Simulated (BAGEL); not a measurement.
# CH4BFO2 (SMILES COB(O)F), step by step

We compute the energy (HF/def2-SVP), then the energy (NEVPT2(2,2)/def2-SVP) of CH4BFO2. 

Program for the calculation: BAGEL 1.2.2.

2 further runs of the same task are left out: 2 set aside as unsound or not needed.

## 1. The molecule

The species is CH4BFO2 (9 atoms), meant as a singlet with charge 0. As SMILES, `COB(O)F`. One bond was lengthened or shortened from a relaxed shape.

Bond lengths: C1–O2 1.202 Å, O2–B3 1.344 Å, B3–O4 1.361 Å, B3–F5 1.336 Å, C1–H6 1.092 Å, C1–H7 1.091 Å, C1–H8 1.092 Å, O4–H9 0.959 Å. Some angles: C1–O2–B3 122.2°, O2–B3–O4 122.7°, O2–B3–F5 117.4°, O4–B3–F5 119.9°, O2–C1–H6 108.8°, O2–C1–H7 111.8°, O2–C1–H8 108.7°, B3–O4–H9 112.6°, H6–C1–H7 109.3°, H6–C1–H8 108.7°.

## 2. A single-point energy at HF/def2-SVP (density fitting with svp-jkfit) (run 1)

File input.json:

```json
{ "bagel": [

{
  "title": "molecule",
  "basis": "svp",
  "df_basis": "svp-jkfit",
  "geometry": [
    { "atom": "C", "xyz": [    -1.18098812,     0.98463991,    -1.65785295 ] },
    { "atom": "O", "xyz": [    -0.92029662,     1.30315514,     0.57561058 ] },
    { "atom": "B", "xyz": [     0.60546825,    -0.16081569,     1.98326757 ] },
    { "atom": "O", "xyz": [     1.96607106,    -2.10572182,     0.99153930 ] },
    { "atom": "F", "xyz": [     0.75872504,     0.35470159,     4.45087194 ] },
    { "atom": "H", "xyz": [    -3.16935795,     0.59516735,    -2.04619167 ] },
    { "atom": "H", "xyz": [    -0.03090080,    -0.58194305,    -2.34816990 ] },
    { "atom": "H", "xyz": [    -0.64014850,     2.71506212,    -2.64183334 ] },
    { "atom": "H", "xyz": [     2.96252365,    -2.96705899,     2.23743573 ] }
  ]
},

{
  "title": "hf"
},

{
  "title": "print",
  "file": "orbitals.molden",
  "orbitals": true
}

]}
```

Started as:

```console
$ BAGEL_NUM_THREADS=1 BAGEL input.json > input.out
```

The log of the run:

```text
* using 1 threads per process

  ===============================================================
  ===============================================================

  *** Geometry ***

  { "atom" : "C", "xyz" : [     -1.180988,      0.984640,     -1.657853 ] },
  { "atom" : "O", "xyz" : [     -0.920297,      1.303155,      0.575611 ] },
  { "atom" : "B", "xyz" : [      0.605468,     -0.160816,      1.983268 ] },
  { "atom" : "O", "xyz" : [      1.966071,     -2.105722,      0.991539 ] },
  { "atom" : "F", "xyz" : [      0.758725,      0.354702,      4.450872 ] },
  { "atom" : "H", "xyz" : [     -3.169358,      0.595167,     -2.046192 ] },
  { "atom" : "H", "xyz" : [     -0.030901,     -0.581943,     -2.348170 ] },
  { "atom" : "H", "xyz" : [     -0.640149,      2.715062,     -2.641833 ] },
  { "atom" : "H", "xyz" : [      2.962524,     -2.967059,      2.237436 ] },

  Number of auxiliary basis functions:      453

  Since a DF basis is specified, we compute 2- and 3-index integrals:
    o Being stored without compression. Storage requirement is 0.029 GB

  Number of basis functions:       90
  Number of electrons      :       40

    * METHOD: MOLECULE                             0.23

  *** RHF ***

  === Nuclear Repulsion ===
   179.9879303692

      * DIIS with orbital gradients will be used.

  === RHF iteration (svp) ===
      0       -313.66052264          0.02062149           0.08
      1       -313.85572198          0.01231917           0.08
      2       -313.92645875          0.00123198           0.07
      3       -313.92752534          0.00020238           0.07
      4       -313.92755079          0.00005902           0.07
      5       -313.92755337          0.00001784           0.07
      6       -313.92755363          0.00000743           0.07
      7       -313.92755368          0.00000169           0.07
      8       -313.92755368          0.00000047           0.07
      9       -313.92755368          0.00000015           0.07
     10       -313.92755368          0.00000004           0.07
     11       -313.92755368          0.00000002           0.07
     12       -313.92755368          0.00000000           0.07
    * SCF iteration converged.

    * Permanent dipole moment:
           (   -0.389555,     0.510276,     0.123964) a.u.

    * METHOD: HF                                   1.16

    * METHOD: PRINT                                0.02

  ===============================================================
```

It took 1.6 s on 1 thread of Arm Neoverse V1, shared host; peak memory 0.12 GiB.

## 3. The energy at NEVPT2(2,2)/def2-SVP (density fitting with svp-jkfit) (run 2)

File input.json:

```json
{ "bagel" : [

{
  "title" : "molecule",
  "basis" : "svp",
  "df_basis" : "svp-jkfit",
  "geometry" : [
    { "atom" : "C", "xyz" : [ -1.18098812,  0.98463991, -1.65785295 ] },
    { "atom" : "O", "xyz" : [ -0.92029662,  1.30315514,  0.57561058 ] },
    { "atom" : "B", "xyz" : [  0.60546825, -0.16081569,  1.98326757 ] },
    { "atom" : "O", "xyz" : [  1.96607106, -2.10572182,  0.99153930 ] },
    { "atom" : "F", "xyz" : [  0.75872504,  0.35470159,  4.45087194 ] },
    { "atom" : "H", "xyz" : [ -3.16935795,  0.59516735, -2.04619167 ] },
    { "atom" : "H", "xyz" : [ -0.03090080, -0.58194305, -2.34816990 ] },
    { "atom" : "H", "xyz" : [ -0.64014850,  2.71506212, -2.64183334 ] },
    { "atom" : "H", "xyz" : [  2.96252365, -2.96705899,  2.23743573 ] }
  ]
},
{
  "title" : "hf"
},
{
  "title" : "casscf",
  "nstate" : 1,
  "nact" : 2,
  "nclosed" : 19,
  "nspin" : 0,
  "active" : [7, 41],
  "maxiter" : 200,
  "natocc" : true
},
{
  "title" : "nevpt2",
  "nstate" : 1,
  "nact" : 2,
  "nclosed" : 19,
  "nspin" : 0,
  "active" : [7, 41],
  "maxiter" : 200,
  "natocc" : true,
  "ncore" : 5
},
{
  "title" : "print",
  "file" : "orbitals.molden",
  "orbitals" : true
}

]}
```

Started as:

```console
$ BAGEL_NUM_THREADS=1 BAGEL input.json > input.out
```

The log of the run:

```text
* using 1 threads per process

  ===============================================================
  ===============================================================

  *** Geometry ***

  { "atom" : "C", "xyz" : [     -1.180988,      0.984640,     -1.657853 ] },
  { "atom" : "O", "xyz" : [     -0.920297,      1.303155,      0.575611 ] },
  { "atom" : "B", "xyz" : [      0.605468,     -0.160816,      1.983268 ] },
  { "atom" : "O", "xyz" : [      1.966071,     -2.105722,      0.991539 ] },
  { "atom" : "F", "xyz" : [      0.758725,      0.354702,      4.450872 ] },
  { "atom" : "H", "xyz" : [     -3.169358,      0.595167,     -2.046192 ] },
  { "atom" : "H", "xyz" : [     -0.030901,     -0.581943,     -2.348170 ] },
  { "atom" : "H", "xyz" : [     -0.640149,      2.715062,     -2.641833 ] },
  { "atom" : "H", "xyz" : [      2.962524,     -2.967059,      2.237436 ] },

  Number of auxiliary basis functions:      453

  Since a DF basis is specified, we compute 2- and 3-index integrals:
    o Being stored without compression. Storage requirement is 0.029 GB

  Number of basis functions:       90
  Number of electrons      :       40

    * METHOD: MOLECULE                             0.23

  *** RHF ***

  === Nuclear Repulsion ===
   179.9879303692

      * DIIS with orbital gradients will be used.

  === RHF iteration (svp) ===
      0       -313.66052264          0.02062149           0.07
      1       -313.85572198          0.01231917           0.07
      2       -313.92645875          0.00123198           0.07
      3       -313.92752534          0.00020238           0.07
      4       -313.92755079          0.00005902           0.07
      5       -313.92755337          0.00001784           0.07
      6       -313.92755363          0.00000743           0.07
      7       -313.92755368          0.00000169           0.07
      8       -313.92755368          0.00000047           0.07
      9       -313.92755368          0.00000015           0.07
     10       -313.92755368          0.00000004           0.07
     11       -313.92755368          0.00000002           0.07
     12       -313.92755368          0.00000000           0.07
    * SCF iteration converged.

    * Permanent dipole moment:
           (   -0.389555,     0.510276,     0.123964) a.u.

    * METHOD: HF                                   1.12

  ---------------------------
      CASSCF calculation
  ---------------------------

    ==== Active orbitals : =====
         Orbital 7
         Orbital 41
    ============================

    * nstate   :      1
    * nclosed  :     19
    * nact     :      2
    * nvirt    :     69
  === CASSCF iteration (svp) ===

    * Using the second-order algorithm

      0  0      -313.92803092     9.02e-05      0.02

      1  0      -313.93772328     5.89e-04      0.30

      2  0      -313.94104325     1.82e-04      0.46

      3  0      -313.94117331     5.04e-05      0.49

      4  0      -313.94117617     1.56e-05      0.49

      5  0      -313.94117623     4.54e-06      0.50

      6  0      -313.94117624     1.26e-06      0.55

      7  0      -313.94117624     3.44e-07      0.54

      8  0      -313.94117624     9.31e-08      0.48

      9  0      -313.94117624     2.51e-08      0.43

     10  0      -313.94117624     6.75e-09      0.36

    * Second-order optimization converged. *

     guess   0:   closed 1.                   open ..

  === FCI iteration ===

      0  0      -313.92748355     1.05e-01      0.00
      1  0      -313.94117450     8.83e-04      0.00
      2  0 *    -313.94117624     4.87e-16      0.00

     * ci vector, state   0, <S^2> = 0.0000
       2.     0.9978873996
       .2    -0.0649672049

    * METHOD: CASSCF                               4.79

    * freezing 5 orbitals

  === DF-NEVPT2 calculation ===

    * 3-index integral transformation done
    * assembly done

      NEVPT2 correlation energy:   -0.7497953451      0.29

          (+0)     -0.6532289419
          (+0)'    -0.0390478214
          (+1)     -0.0066864557
          (+1)'    -0.0000000000
          (+2)     -0.0004679060
          (-1)     -0.0439356364
          (-1)'     0.0000000000
          (-2)     -0.0064285837

      NEVPT2 total energy:       -314.6909715825

    * METHOD: NEVPT2                               0.45

    * METHOD: PRINT                                0.02

  ===============================================================
```

Wall time 6.9 s (1 thread of Arm Neoverse V1, shared host); peak memory 0.13 GiB.

## 4. What came out

| quantity | value |
| --- | --- |
| run 1, HF/def2-SVP: total energy | -313.92755 Eh |
| run 1, HF/def2-SVP: dipole moment | 1.66 D |
| run 1, HF/def2-SVP: HOMO energy | -11.97 eV |
| run 1, HF/def2-SVP: LUMO energy | 4.58 eV |
| run 1, HF/def2-SVP: HOMO–LUMO gap | 16.55 eV |
| run 2, NEVPT2(2,2)/def2-SVP: total energy | -314.69097 Eh |
